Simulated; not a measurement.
**InHg2F5: from a guess to a relaxed structure**

Aim: relax a trial structure of InHg2F5 and see where it ends.

Method: DFT PBE, scalar-relativistic, plane waves, PAW.

### 1 The structure to begin with

It takes space group P4/m (No. 83, tetragonal). Conventional cell: a = 4.469 Å, b = 4.469 Å, c = 8.347 Å, α = 90.00°, β = 90.00°, γ = 90.00°. In (site symmetry 4/m) has 2 Hg at 2.90 Å and 4 F at 3.16 Å in its first shell of neighbours. Hg (site symmetry 4) is surrounded by 4 F at 1.74 Å. F (site symmetry m) is surrounded by 2 F at 1.69 Å and 2 Hg at 1.74 Å. F (site symmetry 4/m) is surrounded by 4 In at 3.16 Å.

As a file:

```cif
data_structure
_symmetry_space_group_name_H-M 'P4/m'
_symmetry_Int_Tables_number 83
_cell_length_a 4.4688
_cell_length_b 4.4688
_cell_length_c 8.3473
_cell_angle_alpha 90.000
_cell_angle_beta 90.000
_cell_angle_gamma 90.000
_cell_volume 166.70
loop_
_atom_site_label
_atom_site_type_symbol
_atom_site_symmetry_multiplicity
_atom_site_Wyckoff_symbol
_atom_site_fract_x
_atom_site_fract_y
_atom_site_fract_z
_atom_site_occupancy
In1 In 1 b 0.00000 0.00000 0.50000 1
Hg1 Hg 2 g 0.00000 0.00000 0.15205 1
F1 F 4 j 0.18068 0.19649 0.00000 1
F2 F 1 d 0.50000 0.50000 0.50000 1
```

A structure generator made this guess: random cell by space group and Wyckoff sites (P4/m, No. 83). The dimensions are guesses.

### 2 A first look at the guess

input.yaml

```yaml
crystal:
  lattice:
    - [4.46879761, 0.0, 0.0]
    - [0.0, 4.46879761, 0.0]
    - [0.0, 0.0, 8.34732885]
  atoms:
    - { symbol: In, position: [0.0, 0.0, 0.5] }
    - { symbol: Hg, position: [0.0, 0.0, 0.15204785] }
    - { symbol: Hg, position: [0.0, 0.0, 0.84795215] }
    - { symbol: F, position: [0.18067866, 0.19649059, 0.0] }
    - { symbol: F, position: [0.81932134, 0.80350941, 0.0] }
    - { symbol: F, position: [0.80350941, 0.18067866, 0.0] }
    - { symbol: F, position: [0.19649059, 0.81932134, 0.0] }
    - { symbol: F, position: [0.5, 0.5, 0.5] }
basis:
  ecutwfc: 420
kpoints:
  mp_grid: { grid: [4, 4, 2] }
hamiltonian:
  xc: pbe
scf:
  occupations: { method: gaussian, width: 0.1 }
  lower_state_search: "off"
output:
  forces: true
  stress: true
  eigenvalues: true
```

On the command line:

```bash
dft run input.yaml --threads 1 --pin off --max-ram 2560MiB --backend cpu --events-out ev --progress --plain --runs-dir out
```

Log, cut to the lines that bear on the results:

```text
[...]
SCF converged after 16 iterations
Free energy (F): -37229.743020 eV
[...]
E sigma→0 (E₀):  -37229.707975 eV
Entropy (-TS):   -0.070089 eV (-8.761 meV/atom)
Fermi energy:    4.353523 eV
[...]
--- Forces (eV/Å), atoms counted from 1 ---
  atom   1  In    -0.00000000    -0.00000000     0.00000000
  atom   2  Hg    -0.00000000    -0.00000000    41.48612465
  atom   3  Hg    -0.00000000    -0.00000000   -41.48612465
  atom   4  F     21.56999446    23.45919314     0.00000000
  atom   5  F    -21.56999446   -23.45919314     0.00000000
  atom   6  F    -23.45919314    21.56999446     0.00000000
  atom   7  F     23.45919314   -21.56999446     0.00000000
  atom   8  F      0.00000000     0.00000000     0.00000000
[...]
--- Stress (GPa, compression-positive) ---
       71.341460      -0.000001       0.000000
        0.000001      71.341460       0.000000
        0.000000       0.000000      92.884824
  P = ⅓ Tr σ = 78.5226 GPa (785.226 kbar)
--- Band table (eV; the first three rows and the last of 12) ---
[...]
```

It took 18 s on 1 thread of Arm Neoverse N1, shared host; peak memory 0.43 GiB.

Read-out: pressure 78.5 GPa, largest force 41.49 eV/Å, gap on this mesh none (metal). A guess like this is first relaxed loosely on the coarse mesh.

(Continued in part 2 of 4.)
